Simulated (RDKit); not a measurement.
# One shape, several levels: CH8ClNSi2 (SMILES NC[SiH2][SiH2]Cl)

Aim: a comparison of 3 runs (MMFF94, UFF, extended Hückel) of CH8ClNSi2. The job is set up through a Python script.

The results are computed with RDKit 2026.09.1.

### 1 The structure to begin with

CH8ClNSi2: 13 atoms, total charge 0, spin state singlet. As SMILES, `NC[SiH2][SiH2]Cl`. The coordinates come from a PBE0-D4/def2-TZVP relaxation. This is one conformer, not always the lowest.

Bond lengths: N1–C2 1.458 Å, C2–Si3 1.887 Å, Si3–Si4 2.340 Å, Si4–Cl5 2.071 Å, N1–H6 1.013 Å, N1–H7 1.012 Å, C2–H8 1.095 Å, C2–H9 1.101 Å, Si3–H10 1.491 Å, Si3–H11 1.488 Å, Si4–H12 1.485 Å, Si4–H13 1.486 Å. Some angles: N1–C2–Si3 110.0°, C2–Si3–Si4 110.3°, Si3–Si4–Cl5 108.3°, N1–C2–H8 108.8°, N1–C2–H9 115.1°, Si3–C2–H8 106.9°, Si3–C2–H9 109.2°, C2–N1–H6 111.1°, C2–N1–H7 110.8°, C2–Si3–H10 109.5°.

### 2 A single-point energy at MMFF94 (run 1)

mol.sdf

```

     RDKit          3D

 13 12  0  0  0  0  0  0  0  0999 V2000
   -0.1618    2.0967    1.2365 N   0  0  0  0  0  0  0  0  0  0  0  0
   -0.6234    0.9629    0.4446 C   0  0  0  0  0  0  0  0  0  0  0  0
    0.7218   -0.3571    0.3605 Si  0  0  0  0  0  4  0  0  0  0  0  0
    0.0965   -2.0611   -1.1168 Si  0  0  0  0  0  4  0  0  0  0  0  0
   -0.3472   -1.2033   -2.9490 Cl  0  0  0  0  0  0  0  0  0  0  0  0
   -0.8863    2.7987    1.3250 H   0  0  0  0  0  0  0  0  0  0  0  0
    0.6323    2.5439    0.7965 H   0  0  0  0  0  0  0  0  0  0  0  0
   -1.4852    0.5089    0.9455 H   0  0  0  0  0  0  0  0  0  0  0  0
   -0.9528    1.2091   -0.5767 H   0  0  0  0  0  0  0  0  0  0  0  0
    1.9854    0.2503   -0.1470 H   0  0  0  0  0  0  0  0  0  0  0  0
    0.9871   -0.9442    1.7023 H   0  0  0  0  0  0  0  0  0  0  0  0
    1.1765   -3.0564   -1.3393 H   0  0  0  0  0  0  0  0  0  0  0  0
   -1.1226   -2.7831   -0.6673 H   0  0  0  0  0  0  0  0  0  0  0  0
  2  1  1  0
  3  2  1  0
  4  3  1  0
  5  4  1  0
  6  1  1  0
  7  1  1  0
  8  2  1  0
  9  2  1  0
 10  3  1  0
 11  3  1  0
 12  4  1  0
 13  4  1  0
M  END
$$$$
```

ff.py

```python
# MMFF94 energy with RDKit
import json
import numpy as np
from rdkit import Chem
from rdkit.Chem import AllChem

m = Chem.MolFromMolFile("mol.sdf", removeHs=False)
symbols = [a.GetSymbol() for a in m.GetAtoms()]
start = m.GetConformer().GetPositions().copy()

props = AllChem.MMFFGetMoleculeProperties(m, mmffVariant="MMFF94")
ff = AllChem.MMFFGetMoleculeForceField(m, props)
e = ff.CalcEnergy()
g = np.array(ff.CalcGrad()).reshape(-1, 3)
print(f"MMFF94 energy {e:.5f} kcal/mol, gradient norm {np.linalg.norm(g):.4f} kcal/mol/angstrom")
print("atom  type  charge   gradient")
for i, a in enumerate(symbols):
    print(f"{a:<2}{i + 1:<3} {props.GetMMFFAtomType(i):4d} {props.GetMMFFPartialCharge(i):8.4f}  " + " ".join(f"{c:9.4f}" for c in g[i]))
names = ["Bond", "Angle", "StretchBend", "Oop", "Torsion", "VdW", "Ele"]
terms = []
for name in names:
    for other in names:
        getattr(props, f"SetMMFF{other}Term")(other == name)
    terms.append(AllChem.MMFFGetMoleculeForceField(m, props).CalcEnergy())
    print(f"{name:<12} {terms[-1]:11.5f} kcal/mol")
json.dump(dict(symbols=symbols, start=start.tolist(), energy=e, gradient=g.tolist(), charges_other=[props.GetMMFFPartialCharge(i) for i in range(len(symbols))], atom_types=[str(props.GetMMFFAtomType(i)) for i in range(len(symbols))], energy_term_names=names, energy_terms=terms), open("results.json", "w"))
```

Launch:

```console
$ python ff.py
```

Standard output:

```text
MMFF94 energy 50.86605 kcal/mol, gradient norm 27.2324 kcal/mol/angstrom
atom  type  charge   gradient
N 1      8  -0.9900     1.9877    6.0470   -0.9037
C 2      1   0.1895     1.4740   16.5875    1.7635
Si3     19   0.4805    -0.2073    3.8156    3.8178
Si4     19   0.7701     2.7510   -8.8764    2.4860
Cl5     12  -0.3701    -1.1638    3.8815   -5.2972
H 6     23   0.3600     5.1849   -3.6628    1.6213
H 7     23   0.3600    -5.1823   -4.8776    4.4314
H 8      5   0.0000     0.9097   -1.7223   -0.6438
H 9      5   0.0000    -4.3587   -9.0749   -5.2912
H 10     5  -0.2000    -0.5293   -0.7531   -0.4327
H 11     5  -0.2000    -0.3601    0.1041   -1.0060
H 12     5  -0.2000    -1.4371   -0.4061    0.1211
H 13     5  -0.2000     0.9312   -1.0626   -0.6664
Bond             0.91604 kcal/mol
Angle            1.42076 kcal/mol
StretchBend     -0.21743 kcal/mol
Oop              0.00000 kcal/mol
Torsion         -1.45365 kcal/mol
VdW             -0.03912 kcal/mol
Ele             50.23944 kcal/mol
```

It took 0.18 s on 1 thread of AMD EPYC 7R32 (Zen 2), shared host.

### 3 The energy at UFF (run 2)

mol.xyz

```xyz
13

N     -0.161800     2.096700     1.236500
C     -0.623400     0.962900     0.444600
Si     0.721800    -0.357100     0.360500
Si     0.096500    -2.061100    -1.116800
Cl    -0.347200    -1.203300    -2.949000
H     -0.886300     2.798700     1.325000
H      0.632300     2.543900     0.796500
H     -1.485200     0.508900     0.945500
H     -0.952800     1.209100    -0.576700
H      1.985400     0.250300    -0.147000
H      0.987100    -0.944200     1.702300
H      1.176500    -3.056400    -1.339300
H     -1.122600    -2.783100    -0.667300
```

job.py

```python
import json
import numpy as np
from rdkit import Chem
from rdkit.Chem import AllChem
from rdkit.Chem import rdDetermineBonds

m = Chem.MolFromXYZFile("mol.xyz")
rdDetermineBonds.DetermineBonds(m, charge=0)
print("perceived SMILES:", Chem.MolToSmiles(Chem.RemoveHs(m)))
symbols = [a.GetSymbol() for a in m.GetAtoms()]
start = m.GetConformer().GetPositions().copy()

ff = AllChem.UFFGetMoleculeForceField(m)
e = ff.CalcEnergy()
g = np.array(ff.CalcGrad()).reshape(-1, 3)
print(f"UFF energy {e:.5f} kcal/mol, gradient norm {np.linalg.norm(g):.4f} kcal/mol/angstrom")
json.dump(dict(symbols=symbols, start=start.tolist(), energy=e, gradient=g.tolist()), open("results.json", "w"))
```

Launch:

```console
$ python job.py
```

Standard output:

```text
perceived SMILES: NC[SiH2][SiH2]Cl
UFF energy 4.83515 kcal/mol, gradient norm 81.5735 kcal/mol/angstrom
```

Run time: 0.2 s. Hardware: 1 thread of AMD EPYC 7R32 (Zen 2), shared host.

### 4 Energy and one-electron properties at extended Hückel (run 3)

mol.xyz is that of step 3.

run.py

```python
# eht eht with RDKit
import json
import numpy as np
from rdkit import Chem
from rdkit.Chem import AllChem
from rdkit.Chem import rdDetermineBonds
from rdkit.Chem import rdEHTTools

m = Chem.MolFromXYZFile("mol.xyz")
symbols = [a.GetSymbol() for a in m.GetAtoms()]
start = m.GetConformer().GetPositions().copy()

ok, res = rdEHTTools.RunMol(m, keepOverlapAndHamiltonianMatrices=True)
if not ok:
    raise RuntimeError("the extended Hueckel run failed")
eps = np.array(res.GetOrbitalEnergies())
nel = res.numElectrons
homo = (nel + 1) // 2 - 1
print(f"{res.numOrbitals} orbitals, {nel} valence electrons, sum of one-electron energies {res.totalEnergy:.4f} eV")
for i in range(max(0, homo - 3), min(len(eps), homo + 4)):
    print(f"{i + 1:4d} {eps[i]:10.4f} eV", "(HOMO)" if i == homo else "(LUMO)" if i == homo + 1 else "")
q = np.array(res.GetAtomicCharges())
print("Mulliken charges:", " ".join(f"{a}{i + 1}={c:+.3f}" for i, (a, c) in enumerate(zip(symbols, q))))
op = res.GetReducedOverlapPopulationMatrix()
pairs = [(k, i, op[i * (i + 1) // 2 + k]) for i in range(len(symbols)) for k in range(i) if abs(op[i * (i + 1) // 2 + k]) > 0.1]
print("reduced overlap populations above 0.1")
for k, i, p in pairs:
    print(f"  {symbols[k]}{k + 1}-{symbols[i]}{i + 1} {p:7.3f}")
json.dump(dict(symbols=symbols, start=start.tolist(), energy=res.totalEnergy * 23.060548, homo=eps[homo], lumo=eps[homo + 1] if homo + 1 < len(eps) else None, orbital_energies=eps.round(4).tolist(), charges_mulliken=q.tolist(), bond_orders=[[k + 1, i + 1, round(p, 4)] for k, i, p in pairs], nel=nel), open("results.json", "w"))
```

Launch:

```console
$ python run.py
```

Standard output:

```text
28 orbitals, 32 valence electrons, sum of one-electron energies -556.0635 eV
  13   -13.6695 eV
  14   -13.5347 eV
  15   -12.7871 eV
  16   -11.7243 eV (HOMO)
  17     1.0839 eV (LUMO)
  18     1.3316 eV
  19     2.2445 eV
Mulliken charges: N1=-0.663 C2=-0.138 Si3=+0.787 Si4=+0.918 Cl5=-0.379 H6=+0.225 H7=+0.228 H8=+0.021 H9=+0.015 H10=-0.242 H11=-0.242 H12=-0.265 H13=-0.265
reduced overlap populations above 0.1
  N1-C2   0.657
  C2-Si3   0.683
  Si3-Si4   0.841
  Si4-Cl5   0.685
  N1-H6   0.731
  N1-H7   0.735
  C2-H8   0.795
  C2-H9   0.782
  Si3-H10   0.730
  Si3-H11   0.729
  Si4-H12   0.712
  Si4-H13   0.712
```

Run time: 0.2 s. Hardware: 1 thread of AMD EPYC 7R32 (Zen 2), shared host.

Atomic charges (e):

```
atom  Mulliken
  N1    -0.663
  C2    -0.138
 Si3    +0.787
 Si4    +0.918
 Cl5    -0.379
  H6    +0.225
  H7    +0.228
  H8    +0.021
  H9    +0.015
 H10    -0.242
 H11    -0.242
 H12    -0.265
 H13    -0.265
```

### 5 All runs side by side

```
run            level        task  energy (Eh)  largest force (eV/Å)  wall time
  1           MMFF94      energy     0.081060                 0.726     0.18 s
  2              UFF      energy     0.007705                 1.575      0.2 s
  3  extended Hückel  properties   -20.434955                     –      0.2 s
```

### 6 Summary of results

```
                      quantity         value
run 3: sum of orbital energies  -20.43496 Eh
            run 3: HOMO energy     -11.72 eV
            run 3: LUMO energy       1.08 eV
          run 3: HOMO–LUMO gap      12.81 eV
```

**Reading.** Force-field and semi-empirical energies have zeros of their own, so their totals don't compare. All runs together took 0.58 s, the longest 0.2 s.
